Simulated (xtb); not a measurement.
# GFN-FF run of SnPH5S (SMILES [PH2][SnH2][SH])

Aim: the solvation energy at fixed shape (ALPB, ch2cl2) of SnPH5S at GFN-FF, from 2 runs. 

The calculation is run with xtb 6.7.1.

## 1. The structure to begin with

SnPH5S: 8 atoms, total charge 0, spin state singlet. SMILES: `[PH2][SnH2][SH]`. Geometry: a GFN2-xTB relaxation, a rough one for these elements and not checked as a minimum. This is one conformer, not always the lowest.

Bond lengths: P1–Sn2 2.494 Å, Sn2–S3 2.425 Å, P1–H4 1.388 Å, P1–H5 1.388 Å, Sn2–H6 1.735 Å, Sn2–H7 1.719 Å, S3–H8 1.320 Å. Angles: P1–Sn2–S3 107.6°, P1–Sn2–H6 119.9°, P1–Sn2–H7 113.2°, S3–Sn2–H6 106.5°, S3–Sn2–H7 106.9°, Sn2–P1–H4 92.5°, Sn2–P1–H5 93.8°, Sn2–S3–H8 95.9°, H6–Sn2–H7 101.9°, H4–P1–H5 92.6°.

## 2. A single-point energy at GFN-FF

File struc.xyz:

```xyz
8

P     -1.05617     0.79150    -1.64448
Sn     0.50946     0.12179     0.17757
S      0.20745    -2.25310     0.56680
H     -2.16613     0.35316    -0.93502
H     -1.19155     2.09109    -1.17520
H      0.41107     0.89257     1.72914
H      2.16222     0.35629    -0.23110
H      1.12364    -2.35331     1.51229
```

Launch:

```
$ xtb struc.xyz --scc --gfnff --parallel 1 > xtb.out 2> xtb.err
```

What it wrote, cut to the lines that bear on the results:

```text
* xtb version 6.7.1
[...]
         ::                     SUMMARY                     ::
         :::::::::::::::::::::::::::::::::::::::::::::::::::::
         :: total energy              -0.545229489014 Eh    ::
         :: gradient norm              0.020442095948 Eh/a0 ::
         ::.................................................::
         :: bond energy               -0.561834194930 Eh    ::
         :: angle energy               0.004183057955 Eh    ::
         :: torsion energy             0.000194263552 Eh    ::
         :: repulsion energy           0.032047516384 Eh    ::
         :: electrostat energy        -0.015706405984 Eh    ::
         :: dispersion energy         -0.004101011545 Eh    ::
         :: HB energy                 -0.000000412291 Eh    ::
         :: XB energy                  0.000000000000 Eh    ::
         :: bonded atm energy         -0.000012302156 Eh    ::
         :: external energy            0.000000000000 Eh    ::
         :: add. restraining           0.000000000000 Eh    ::
         :: total charge               0.000000000000 e     ::
[...]
molecular dipole:
                 x           y           z       tot (Debye)
 q only:        0.173       0.635       0.077       1.685
           -------------------------------------------------
          | TOTAL ENERGY               -0.545229489014 Eh   |
          | GRADIENT NORM               0.020442095948 Eh/α |
           -------------------------------------------------
########################################################################
[WARNING] Runtime exception occurred
-1- gfnff_setup: Could not read topology file.
########################################################################
[...]
```

Standard error:

```text
normal termination of xtb
```

Wall time 0.021 s (1 thread of Intel Xeon Platinum 8375C at 2.90GHz (Ice Lake), shared host).

## 3. The energy at GFN-FF (ALPB ch2cl2)

File .CHRG:

```
0
```

File .UHF:

```
0
```

File struc.xyz:

```xyz
8
start
P     -1.056170     0.791500    -1.644480
Sn     0.509460     0.121790     0.177570
S      0.207450    -2.253100     0.566800
H     -2.166130     0.353160    -0.935020
H     -1.191550     2.091090    -1.175200
H      0.411070     0.892570     1.729140
H      2.162220     0.356290    -0.231100
H      1.123640    -2.353310     1.512290
```

Launch:

```
$ xtb struc.xyz --alpb ch2cl2 --gff > out.txt
```

What it wrote, cut to the lines that bear on the results:

```text
* xtb version 6.7.1
[...]
      * Solvation model:               ALPB
        Solvent                        ch2cl2
[...]
        Solvent mass                       8.4930E+01 g/mol
[...]
         ::                     SUMMARY                     ::
         :::::::::::::::::::::::::::::::::::::::::::::::::::::
         :: total energy              -0.555891694541 Eh    ::
         :: total w/o Gsolv           -0.545117860206 Eh    ::
         :: total w/o Gsasa/hb        -0.545883899914 Eh    ::
         :: gradient norm              0.020464782903 Eh/a0 ::
         ::.................................................::
         :: bond energy               -0.561834194930 Eh    ::
         :: angle energy               0.004183057955 Eh    ::
         :: torsion energy             0.000194263552 Eh    ::
         :: repulsion energy           0.032047516384 Eh    ::
         :: electrostat energy        -0.015594777175 Eh    ::
         :: dispersion energy         -0.004101011545 Eh    ::
         :: HB energy                 -0.000000412291 Eh    ::
         :: XB energy                  0.000000000000 Eh    ::
         :: bonded atm energy         -0.000012302156 Eh    ::
         :: external energy            0.000000000000 Eh    ::
[...]
molecular dipole:
                 x           y           z       tot (Debye)
 q only:        0.171       0.755       0.059       1.975
           -------------------------------------------------
          | TOTAL ENERGY               -0.555891694541 Eh   |
          | GRADIENT NORM               0.020464782903 Eh/α |
           -------------------------------------------------
########################################################################
[WARNING] Runtime exception occurred
-1- gfnff_setup: Could not read topology file.
########################################################################
[...]
```

Standard error:

```text
normal termination of xtb
```

Wall time 0.021 s (1 thread of Intel Xeon Platinum 8375C at 2.90GHz (Ice Lake), shared host).

## 4. What came out

Level: GFN-FF.

| quantity | value |
| --- | --- |
| gas phase: steric energy (arbitrary zero) | -0.54523 Eh |
| gas phase: dipole moment (from atomic charges) | 1.69 D |
| gas phase: dispersion energy | -10.77 kJ/mol |
| ALPB, ch2cl2: steric energy (arbitrary zero) | -0.55589 Eh |
| ALPB, ch2cl2: dipole moment (from atomic charges) | 1.98 D |
| ALPB, ch2cl2: dispersion energy | -10.77 kJ/mol |
| ALPB, ch2cl2: solvent term in the energy | -28.3 kJ/mol |
| energy change from gas to solvent at fixed shape | -0.290 eV |

In words: The solvent model (ALPB, ch2cl2) lowers the energy by 0.29 eV (−28.0 kJ/mol) at the same shape.
